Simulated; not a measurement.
# Na4NbIn: a trial structure relaxed, part 2 of 2

Aim: relax Na4NbIn from this start, MgInCu4 type (F-43m, No. 216), and see where it ends.

DFT PBE, scalar-relativistic, plane waves, PAW.

## 4. Relaxing cell and atoms


Contents of input.yaml:

```yaml
crystal:
  lattice:
    - [0.0, 4.1703568867, 4.1703568867]
    - [4.1703568867, 0.0, 4.1703568867]
    - [4.1703568867, 4.1703568867, 0.0]
  atoms:
    - { symbol: Na, position: [0.1245277388, 0.6251574204, 0.6251574204] }
    - { symbol: Na, position: [0.6251574204, 0.6251574204, 0.6251574204] }
    - { symbol: Na, position: [0.6251574204, 0.1245277388, 0.6251574204] }
    - { symbol: Na, position: [0.6251574204, 0.6251574204, 0.1245277388] }
    - { symbol: Nb, position: [0.0, 0.0, 0.0] }
    - { symbol: In, position: [0.25, 0.25, 0.25] }
basis:
  ecutwfc: 420
kpoints:
  mp_grid: { grid: [8, 8, 8] }
hamiltonian:
  xc: pbe
scf:
  occupations: { method: gaussian, width: 0.1 }
output:
  forces: true
  stress: true
  eigenvalues: true
relax:
  adjacent_minimum: "off"
  f_tol: 0.01
  max_steps: 80
  cell: { stress_tol: 0.05 }
```

Started as:

```bash
dft run input.yaml --threads 1 --pin off --max-ram 2560MiB --backend cpu --events-out ev --progress --plain --runs-dir out
```

Output:

```text
Warning: RAYON_NUM_THREADS=1 ignored (pool sized by the plan → 1); use --threads N
Engine: dft, aarch64-unknown-linux-gnu
Pseudopotentials: kind: paw
Pseudopotential: Na, paw, valence charge 9, recommended cutoff 420 eV (normal), Na.paw
Pseudopotential: Nb, paw, valence charge 13, recommended cutoff 420 eV (normal), Nb.paw
Pseudopotential: In, paw, valence charge 13, recommended cutoff 420 eV (normal), In.paw
Functional definition: PBE
  parameter kappa = 0.804
  parameter beta = 0.06672455060314922
  exchange = pbe_x(kappa = kappa, mu = beta*pi^2/3)
  correlation = pbe_c(beta = beta)
Crystal: 6 atoms, lattice volume = 145.061 Å³
Basis set: ecut = 420 eV, 2741 PW (Γ), exchange–correlation on 80×80×80 points (8 copies of the dense FFT grid, shifted against one another)
Bands: 38, of which v1, the nominal top of the filled ones, is band 31 counted from 1 (30 counted from 0)
Symmetry: 24 space group operations
Space group: F-43m (ITA 216), of the structure as read, at distance tolerance 5.3e-5 Å
k-points: 29 of 512 (time reversal used)
Non-local potential: Na, projectors of the file, l = 0: 3, l = 1: 2, l = 2: 1
Non-local potential: Nb, projectors of the file, l = 0: 3, l = 1: 2, l = 2: 2, l = 3: 1
Non-local potential: In, projectors of the file, l = 0: 2, l = 1: 2, l = 2: 2, l = 3: 2
PAW form: soft (Blöchl's): semilocal exchange-correlation on the pseudo side does not see the compensation charge
PAW one-centre angular grid: Na, 110 points (default); XC on 64 Gauss nodes
PAW one-centre angular grid: Nb, 590 points (default); XC on 64 Gauss nodes
PAW one-centre angular grid: In, 590 points (default); XC on 64 Gauss nodes
Initial density: superposition of atomic densities (neutral atoms: chi_scale 0, normalization atom), corrected by the library's trained network
Initial wavefunctions: pseudopotential atomic-orbital guess
Functional: x = pbe(κ = 0.804, μ = 0.2195149727645171), c = pbe(β = 0.06672455060314922)
SCF iter   1: F=—  HF=-16091.389453 eV  |F-HF|=—  |Δ(HF+E_count)|=         —  Δρ=9.30e-3  dr2=4.49e-1  ethr=1.77e-3  ⟨swp⟩=6.3  Hψ=4087  notcnv=0
preconditioner: auto → Kerker (q_TF=auto, 2.368 Å⁻¹)  [metal: Δε(μ)=0.011 eV  Ē_g=9.078 eV  σ=0.100 eV  W_gap=0.06  n_scr=26 (ndim 8)  ℏωp=14.5 eV  f_vac=0.000  D(μ)=12.60/eV (n_scr^D=168)]
SCF iter   2: F=—  HF=-16091.357180 eV  |F-HF|=—  |Δ(HF+E_count)|=   3.23e-2  Δρ=4.82e-3  dr2=1.31e-1  ethr=7.24e-4  ⟨swp⟩=1.0  Hψ=1334  notcnv=0
SCF iter   3: F=—  HF=-16091.342933 eV  |F-HF|=—  |Δ(HF+E_count)|=   1.42e-2  Δρ=7.24e-4  dr2=3.00e-3  ethr=2.11e-4  ⟨swp⟩=1.9  Hψ=1156  notcnv=0
SCF iter   4: F=—  HF=-16091.342395 eV  |F-HF|=—  |Δ(HF+E_count)|=   5.39e-4  Δρ=2.68e-4  dr2=2.12e-4  ethr=4.84e-6  ⟨swp⟩=2.0  Hψ=1242  notcnv=0
SCF iter   5: F=—  HF=-16091.342349 eV  |F-HF|=—  |Δ(HF+E_count)|=   4.56e-5  Δρ=9.74e-5  dr2=1.98e-5  ethr=3.43e-7  ⟨swp⟩=3.0  Hψ=2015  notcnv=0
SCF iter   6: F=—  HF=-16091.342379 eV  |F-HF|=—  |Δ(HF+E_count)|=   3.01e-5  Δρ=2.30e-5  dr2=9.05e-7  ethr=3.19e-8  ⟨swp⟩=2.0  Hψ=1944  notcnv=0  defer=11
SCF iter   7: F=—  HF=-16091.342379 eV  |F-HF|=—  |Δ(HF+E_count)|=   6.96e-8  Δρ=7.06e-6  dr2=1.70e-7  ethr=1.61e-10  ⟨swp⟩=9.1  Hψ=4840  notcnv=0
SCF iter   8: F=-16091.342379 eV  HF=-16091.342379 eV  |F-HF|=6.04e-9  |Δ(HF+E_count)|=   1.11e-8  Δρ=2.28e-6  dr2=1.44e-8  ethr=1.61e-10  ⟨swp⟩=4.0  Hψ=3204  notcnv=0
SCF 1 converged in 8 iterations: F = -16091.342379 eV  dr2 = 1.44e-8
relax step   1: F+E_penalty+E_count = -16091.34237922 eV  Δ(F+E_penalty+E_count) = +0.000e0 eV  max|allowed force component| = 9.429e-3 eV/Å  Δτ_max = 0.0000 Å  P = +0.235 GPa  Ω = 145.061 Å³  (8 SCF iters, dr2 threshold 1.00e-7 eV, accepted)
Crystal: 6 atoms, lattice volume = 145.859 Å³
Initial density: handed on by an earlier stage of this run
Initial wavefunctions: those handed on with the density
iter 1 solved again at ethr=4.70e-7 eV; its pass at ethr=3.10e-3 eV (dr2=2.92e-4 eV) is discarded
SCF iter   1: F=—  HF=-16091.343257 eV  |F-HF|=—  |Δ(HF+E_count)|=         —  Δρ=3.01e-4  dr2=3.49e-4  ethr=4.70e-7  ⟨swp⟩=2.1  Hψ=4768  notcnv=0
preconditioner: auto → Kerker (q_TF=auto, 2.366 Å⁻¹)  [metal: Δε(μ)=0.008 eV  Ē_g=9.138 eV  σ=0.100 eV  W_gap=0.04  n_scr=26 (ndim 8)  ℏωp=14.4 eV  f_vac=0.000  D(μ)=11.39/eV (n_scr^D=136)]
SCF iter   2: F=—  HF=-16091.343226 eV  |F-HF|=—  |Δ(HF+E_count)|=   3.13e-5  Δρ=1.76e-4  dr2=1.17e-4  ethr=4.70e-7  ⟨swp⟩=1.2  Hψ=1111  notcnv=0
SCF iter   3: F=—  HF=-16091.343243 eV  |F-HF|=—  |Δ(HF+E_count)|=   1.67e-5  Δρ=2.95e-5  dr2=2.58e-6  ethr=1.88e-7  ⟨swp⟩=1.9  Hψ=1162  notcnv=0
SCF iter   4: F=—  HF=-16091.343243 eV  |F-HF|=—  |Δ(HF+E_count)|=   2.51e-7  Δρ=1.02e-5  dr2=2.05e-7  ethr=4.17e-9  ⟨swp⟩=2.0  Hψ=1423  notcnv=0
iter 5 did not close the SCF: its close was put off for the readings that it lacked (scf_convergence_deferred on its scf_iter line)
SCF iter   5: F=-16091.343243 eV  HF=-16091.343243 eV  |F-HF|=1.07e-8  |Δ(HF+E_count)|=   3.74e-9  Δρ=3.23e-6  dr2=2.71e-8  ethr=3.30e-10  ⟨swp⟩=3.0  Hψ=2070  notcnv=0
SCF iter   6: F=-16091.343243 eV  HF=-16091.343243 eV  |F-HF|=2.66e-9  |Δ(HF+E_count)|=  2.91e-11  Δρ=1.31e-6  dr2=4.50e-9  ethr=4.37e-11  ⟨swp⟩=2.0  Hψ=3544  notcnv=0
SCF 2 converged in 6 iterations: F = -16091.343243 eV  dr2 = 4.50e-9
relax step   2: F+E_penalty+E_count = -16091.34324260 eV  Δ(F+E_penalty+E_count) = -8.634e-4 eV  max|allowed force component| = 1.901e-3 eV/Å  Δτ_max = 0.0019 Å  P = +0.106 GPa  Ω = 145.859 Å³  energy of the carried Pulay correction = -6.069e-5 eV  (6 SCF iters, dr2 threshold 1.39e-7 eV, accepted)
Crystal: 6 atoms, lattice volume = 146.544 Å³
Basis set: ecut = 420 eV, 2837 PW (Γ), exchange–correlation on 80×80×80 points (8 copies of the dense FFT grid, shifted against one another)
iter 1 solved again at ethr=2.53e-7 eV; its pass at ethr=3.10e-3 eV (dr2=1.57e-4 eV) is discarded
SCF iter   1: F=—  HF=-16091.343406 eV  |F-HF|=—  |Δ(HF+E_count)|=         —  Δρ=2.27e-4  dr2=1.97e-4  ethr=2.53e-7  ⟨swp⟩=2.0  Hψ=4772  notcnv=0
preconditioner: auto → Kerker (q_TF=auto, 2.364 Å⁻¹)  [metal: Δε(μ)=0.008 eV  Ē_g=9.127 eV  σ=0.100 eV  W_gap=0.04  n_scr=26 (ndim 8)  ℏωp=14.4 eV  f_vac=0.000  D(μ)=11.43/eV (n_scr^D=136)]
SCF iter   2: F=—  HF=-16091.343386 eV  |F-HF|=—  |Δ(HF+E_count)|=   2.04e-5  Δρ=1.35e-4  dr2=6.69e-5  ethr=2.53e-7  ⟨swp⟩=1.2  Hψ=1115  notcnv=0
SCF iter   3: F=—  HF=-16091.343408 eV  |F-HF|=—  |Δ(HF+E_count)|=   2.29e-5  Δρ=2.43e-5  dr2=1.69e-6  ethr=1.08e-7  ⟨swp⟩=1.9  Hψ=1181  notcnv=0
SCF iter   4: F=—  HF=-16091.343410 eV  |F-HF|=—  |Δ(HF+E_count)|=   1.67e-6  Δρ=8.13e-6  dr2=1.37e-7  ethr=2.73e-9  ⟨swp⟩=2.0  Hψ=1425  notcnv=0
iter 5 did not close the SCF: its close was put off for the readings that it lacked (scf_convergence_deferred on its scf_iter line)
SCF iter   5: F=-16091.343410 eV  HF=-16091.343410 eV  |F-HF|=8.49e-9  |Δ(HF+E_count)|=   1.09e-8  Δρ=2.67e-6  dr2=2.21e-8  ethr=2.22e-10  ⟨swp⟩=3.0  Hψ=2063  notcnv=0
SCF iter   6: F=-16091.343410 eV  HF=-16091.343410 eV  |F-HF|=2.54e-9  |Δ(HF+E_count)|=  1.67e-10  Δρ=1.15e-6  dr2=3.94e-9  ethr=3.57e-11  ⟨swp⟩=2.2  Hψ=3586  notcnv=0
SCF 3 converged in 6 iterations: F = -16091.343410 eV  dr2 = 3.94e-9
relax step   3: F+E_penalty+E_count = -16091.34341012 eV  Δ(F+E_penalty+E_count) = -1.675e-4 eV  max|allowed force component| = 2.328e-3 eV/Å  Δτ_max = 0.0001 Å  P = -0.004 GPa  Ω = 146.544 Å³  energy of the carried Pulay correction = -1.125e-4 eV  (6 SCF iters, dr2 threshold 2.82e-8 eV, accepted)
Initial wavefunctions: pseudopotential atomic-orbital guess (no wavefunctions were taken with the density)
iter 1 solved again at ethr=1.22e-7 eV; its pass at ethr=3.10e-3 eV (dr2=7.57e-5 eV) is discarded
SCF iter   1: F=—  HF=-16091.341912 eV  |F-HF|=—  |Δ(HF+E_count)|=         —  Δρ=3.50e-4  dr2=3.84e-6  ethr=1.22e-7  ⟨swp⟩=3.0  Hψ=6611  notcnv=0
preconditioner: auto → Kerker (q_TF=auto, 2.364 Å⁻¹)  [metal: Δε(μ)=0.008 eV  Ē_g=9.124 eV  σ=0.100 eV  W_gap=0.04  n_scr=26 (ndim 8)  ℏωp=14.4 eV  f_vac=0.000  D(μ)=11.40/eV (n_scr^D=136)]
SCF iter   2: F=—  HF=-16091.343125 eV  |F-HF|=—  |Δ(HF+E_count)|=   1.21e-3  Δρ=1.77e-4  dr2=1.02e-6  ethr=6.19e-9  ⟨swp⟩=2.9  Hψ=1976  notcnv=0
SCF iter   3: F=—  HF=-16091.343519 eV  |F-HF|=—  |Δ(HF+E_count)|=   3.94e-4  Δρ=9.70e-6  dr2=2.73e-8  ethr=1.65e-9  ⟨swp⟩=2.0  Hψ=1777  notcnv=0
SCF iter   4: F=—  HF=-16091.343520 eV  |F-HF|=—  |Δ(HF+E_count)|=   1.09e-6  Δρ=1.54e-6  dr2=7.85e-9  ethr=4.40e-11  ⟨swp⟩=2.0  Hψ=1263  notcnv=0
SCF iter   5: F=—  HF=-16091.343520 eV  |F-HF|=—  |Δ(HF+E_count)|=   2.51e-9  Δρ=3.11e-7  dr2=5.10e-10  ethr=1.27e-11  ⟨swp⟩=2.0  Hψ=1174  notcnv=0
SCF iter   6: F=—  HF=-16091.343520 eV  |F-HF|=—  |Δ(HF+E_count)|=  2.00e-11  Δρ=1.17e-7  dr2=6.45e-11  ethr=1.00e-12  ⟨swp⟩=4.4  Hψ=3832  notcnv=0
SCF iter   7: F=-16091.343520 eV  HF=-16091.343520 eV  |F-HF|=9.09e-12  |Δ(HF+E_count)|=  1.27e-11  Δρ=6.00e-8  dr2=5.17e-12  ethr=1.00e-12  ⟨swp⟩=4.0  Hψ=3143  notcnv=0
SCF 4 converged in 7 iterations: F = -16091.343520 eV  dr2 = 5.17e-12
relax step   4: F+E_penalty+E_count = -16091.34351972 eV  Δ(F+E_penalty+E_count) = -1.096e-4 eV  max|allowed force component| = 2.332e-3 eV/Å  Δτ_max = 0.0000 Å  P = -0.005 GPa  Ω = 146.544 Å³  stress off target by 4.54e-3 GPa  SCF on the basis re-selected at this cell (its energy is not comparable with the rows above)  (7 SCF iters)
basis re-selected at this cell: Δ(F+E_penalty+E_count) = -1.096e-4 eV, ΔP = -0.001 GPa vs the last step (what re-selecting the basis moved, of the pressure what is left beyond the Pulay correction that the steps carried, after the strain that the cell walked since its last selection, with what the two solves' SCF thresholds leave and, on support functions, any second-order correction that the steps lacked; it is no measure of the basis error at this ecutwfc). This SCF's stress stands 4.54e-3 GPa from its target on what of the cell is left free (relax.cell.stress_tol is 5.00e-2 GPa) and its largest allowed force component is 2.33e-3 eV/Å (relax.f_tol is 1.00e-2 eV/Å): within both
SCF converged after 7 iterations
Free energy (F): -16091.343520 eV
Harris-Foulkes:  -16091.343520 eV  (|F-HF|=9.09e-12)
Internal energy: -16091.286518 eV  (E = F + TS)
E sigma→0 (E₀):  -16091.315019 eV
Entropy (-TS):   -0.057001 eV (-9.500 meV/atom)
Fermi energy:    6.377885 eV
--- Per-component energies (eV) ---
  E_band       = -1078.550867
  E_kinetic    = 1112.690330
  E_local      = -7250.105802  (includes V_loc(G=0)·N_el)
  E_nonlocal   = 951.516986
  E_hartree    = 2590.758445
  E_xc         = -541.635190
  E_vxc        = -505.724322  (∫ρ·V_xc dr)
  E_paw        = -8280.181575  (= ΣΔE_a)
  E_vpaw       = -568.444783  (= ΣTr[D̂ρ^β])
  E_aug_tail   = -0.000099  (compensation charges beyond the density's cutoff)
  E_ewald      = -4674.329614
  E_smearing   = -0.057001  (= −TS)
  E_closure    = 0.000000  (closes the sum)
  Σ components = -16091.343520   (vs F -16091.343520, Δ=0.00e0)
--- Forces (eV/Å), atoms counted from 1 ---
  atom   1  Na     0.00233217    -0.00233217    -0.00233217
  atom   2  Na     0.00233217     0.00233217     0.00233217
  atom   3  Na    -0.00233217     0.00233217    -0.00233217
  atom   4  Na    -0.00233217    -0.00233217     0.00233217
  atom   5  Nb     0.00000000    -0.00000000    -0.00000000
  atom   6  In    -0.00000000     0.00000000     0.00000000
  max |Σ_I F_I| component: 5.22e-17 eV/Å
--- Stress (GPa, compression-positive) ---
       -0.004539      -0.000000       0.000000
       -0.000000      -0.004539      -0.000000
        0.000000      -0.000000      -0.004539
  P = ⅓ Tr σ = -0.0045 GPa (-0.045 kbar)
--- Band table (eV; the first three rows and the last of 29) ---
  k-point 0: bands = ["-48.9013", "-46.3086", "-46.2813", "-46.2813", "-46.2813", "-24.9369", "-24.9369", "-24.9369", "-18.4984", "-18.3042", "-18.3042", "-18.3042", "-18.2151", "-18.2151", "-18.1565", "-18.1565", "-18.1565", "-18.1198", "-18.1198", "-18.1198", "-7.7973", "-7.7973", "-7.7973", "-7.7950", "-7.7950", "0.3720", "5.4086", "5.4086", "5.4086", "5.9192", "6.2903", "6.2903", "8.3414", "8.3414", "8.3414", "8.4041", "8.6236", "8.6236"]
  k-point 1: bands = ["-48.9013", "-46.3079", "-46.2820", "-46.2813", "-46.2813", "-24.9369", "-24.9369", "-24.9369", "-18.4915", "-18.3048", "-18.3016", "-18.3016", "-18.2136", "-18.2136", "-18.1632", "-18.1573", "-18.1573", "-18.1230", "-18.1230", "-18.1198", "-7.7974", "-7.7972", "-7.7972", "-7.7950", "-7.7950", "0.4571", "4.8713", "5.4301", "5.4301", "6.2600", "6.2600", "6.4244", "7.4047", "8.0720", "8.0720", "8.3380", "8.9072", "8.9072"]
  k-point 2: bands = ["-48.9013", "-46.3058", "-46.2841", "-46.2813", "-46.2813", "-24.9369", "-24.9369", "-24.9369", "-18.4735", "-18.3069", "-18.2951", "-18.2951", "-18.2088", "-18.2088", "-18.1805", "-18.1609", "-18.1609", "-18.1308", "-18.1308", "-18.1198", "-7.7976", "-7.7970", "-7.7970", "-7.7950", "-7.7950", "0.6936", "4.1668", "5.4640", "5.4640", "6.2435", "6.2435", "6.5327", "6.9437", "7.6894", "7.6894", "8.3082", "9.2527", "9.2527"]
  k-point 28: bands = ["-48.9013", "-46.2952", "-46.2948", "-46.2813", "-46.2813", "-24.9371", "-24.9370", "-24.9369", "-18.3826", "-18.3799", "-18.2653", "-18.2650", "-18.2090", "-18.2085", "-18.1857", "-18.1851", "-18.1558", "-18.1552", "-18.1416", "-18.1415", "-7.7974", "-7.7974", "-7.7963", "-7.7957", "-7.7948", "1.4535", "3.9781", "4.1557", "4.5759", "5.9855", "6.3291", "6.4648", "6.5338", "6.8823", "8.6344", "8.9700", "9.1694", "9.3209"]
--- Relaxed structure (3 steps of the walk, 3 accepted, 1 SCFs on fresh bases) ---
  F+E_penalty+E_count = -16091.34351972 eV   max|allowed force component| = 2.332e-3 eV/Å   (the final SCF, on the basis selected at the relaxed cell)
  cell:  # Å, volume = 146.5442 Å³
    - [1.974456662747042e-34, 4.184525106970082, 4.184525106970082]
    - [4.184525106970082, 5.095372032895591e-34, 4.184525106970082]
    - [4.184525106970082, 4.184525106970082, -5.286448484129175e-34]
  atoms:
    - { symbol: Na, position: [0.12410054395647763, 0.6252998186811741, 0.6252998186811741] }
    - { symbol: Na, position: [0.6252998186811741, 0.6252998186811741, 0.6252998186811741] }
    - { symbol: Na, position: [0.6252998186811741, 0.12410054395647763, 0.6252998186811741] }
    - { symbol: Na, position: [0.6252998186811741, 0.6252998186811741, 0.12410054395647763] }
    - { symbol: Nb, position: [5.145403278444201e-21, 4.60378188071326e-21, -1.3811345642139846e-20] }
    - { symbol: In, position: [0.25, 0.25, 0.25] }
```

It took 71 s on 1 thread of Arm Neoverse V1, shared host; peak memory 0.44 GiB.

Relaxation path:

| step | E - E(step 1) (eV/cell) | largest force component (eV/Å) | pressure (GPa) | volume (Å³) |
| --- | --- | --- | --- | --- |
| 1 | 0.0000 | 0.0094 | 0.24 | 145.06 |
| 2 | -0.0009 | 0.0019 | 0.11 | 145.86 |
| 3 | -0.0010 | 0.0023 | 0.00 | 146.54 |
| 4 | -0.0011 | 0.0023 | 0.00 | 146.54 |

Step 1 is the start. Step 4 repeats the geometry before it on a plane-wave basis chosen anew for that cell, so its energy need not be comparable with the rows above.

Lengths and angles in the start's conventional setting:

|  | before | after | change |
| --- | --- | --- | --- |
| a (Å) | 8.341 | 8.369 | +0.3 % |
| b (Å) | 8.341 | 8.369 | +0.3 % |
| c (Å) | 8.341 | 8.369 | +0.3 % |
| volume (Å³/atom) | 24.18 | 24.42 | +1.0 % |
| shortest distance (Å) | 2.945 | 2.952 | +0.2 % |
| space group (0.01 Å) | F-43m | F-43m | same |

The run keeps the 24 symmetry operations of the start, so it could not have lowered the symmetry.

## 5. Changing settings: basis.precision f64, eigensolver.kind davidson

Contents of input.yaml:

```yaml
crystal:
  lattice:
    - [0.0, 4.184525107, 4.184525107]
    - [4.184525107, 0.0, 4.184525107]
    - [4.184525107, 4.184525107, 0.0]
  atoms:
    - { symbol: Na, position: [0.124100544, 0.6252998187, 0.6252998187] }
    - { symbol: Na, position: [0.6252998187, 0.6252998187, 0.6252998187] }
    - { symbol: Na, position: [0.6252998187, 0.124100544, 0.6252998187] }
    - { symbol: Na, position: [0.6252998187, 0.6252998187, 0.124100544] }
    - { symbol: Nb, position: [0.0, 0.0, 0.0] }
    - { symbol: In, position: [0.25, 0.25, 0.25] }
basis:
  ecutwfc: 420
  precision: f64
kpoints:
  mp_grid: { grid: [8, 8, 8] }
hamiltonian:
  xc: pbe
scf:
  occupations: { method: gaussian, width: 0.1 }
  eigensolver: { kind: davidson }
output:
  forces: true
  eigenvalues: true
  stress: true
```

Started as:

```bash
dft run input.yaml --threads 1 --pin off --max-ram 2560MiB --backend cpu --events-out ev --progress --plain --runs-dir out
```

Output (excerpt; [...] marks lines left out):

```text
Warning: RAYON_NUM_THREADS=1 ignored (pool sized by the plan → 1); use --threads N
[...]
[... 5 set-up lines as earlier in the session ...]
[...]
Crystal: 6 atoms, lattice volume = 146.544 Å³
Basis set: ecut = 420 eV, 2837 PW (Γ), exchange–correlation on 80×80×80 points (8 copies of the dense FFT grid, shifted against one another)
Bands: 38, of which v1, the nominal top of the filled ones, is band 31 counted from 1 (30 counted from 0)
[... 2 set-up lines as earlier in the session ...]
k-points: 29 of 512 (time reversal used)
[...]
SCF iter   8: F=-16091.343520 eV  HF=-16091.343520 eV  |F-HF|=4.76e-8  |Δ(HF+E_count)|=   3.44e-8  Δρ=5.15e-6  dr2=8.25e-8  ethr=1.22e-9  ⟨swp⟩=4.1  Hψ=2416  notcnv=0
[...]
SCF converged after 8 iterations
Free energy (F): -16091.343520 eV
[...]
E sigma→0 (E₀):  -16091.315019 eV
Entropy (-TS):   -0.057001 eV (-9.500 meV/atom)
Fermi energy:    6.377858 eV
[...]
--- Forces (eV/Å), atoms counted from 1 ---
  atom   1  Na     0.00235869    -0.00235869    -0.00235869
  atom   2  Na     0.00235869     0.00235869     0.00235869
  atom   3  Na    -0.00235869     0.00235869    -0.00235869
  atom   4  Na    -0.00235869    -0.00235869     0.00235869
  atom   5  Nb     0.00000000    -0.00000000     0.00000000
  atom   6  In    -0.00000000     0.00000000     0.00000000
[...]
--- Stress (GPa, compression-positive) ---
       -0.004500      -0.000000       0.000000
        0.000000      -0.004500       0.000000
        0.000000       0.000000      -0.004500
  P = ⅓ Tr σ = -0.0045 GPa (-0.045 kbar)
--- Band table (eV; the first three rows and the last of 29) ---
[...]
```

It took 27 s on 1 thread of Arm Neoverse V1, shared host; peak memory 0.4 GiB.

```csv
run,ending,energy change,pressure (GPa),gap (eV),force (eV/Å),cycles,time
step 4,converged,0,0.0,0.00,0.00,-,71 s
variant,converged,0.0 meV/atom,0.0,0.00,0.00,8,27 s
```

The changed arithmetic precision and solver doesn't alter the result here (within 0.5 meV/atom).

## 6. Results

This closing draws on all 2 parts. Changes of volume or cell count from the first structure of part 1.

Formation energies count from the elements, computed with the same settings in runs not shown here.

| quantity | value |
| --- | --- |
| cell (conventional) | a = 8.369 Å, b = 8.369 Å, c = 8.369 Å, α = 90.00°, β = 90.00°, γ = 90.00° |
| space group | F-43m (No. 216) |
| volume | 24.42 Å³/atom |
| gap on the mesh | none (metal) |
| formation energy from the elements | +0.746 eV/atom |

What this shows: The space group stayed F-43m, and from the first guess the volume went from 19.35 to 24.42 Å³/atom. The formation energy of +0.75 eV/atom is positive, so the elements lie lower than this structure; another structure of the compound can lie lower.
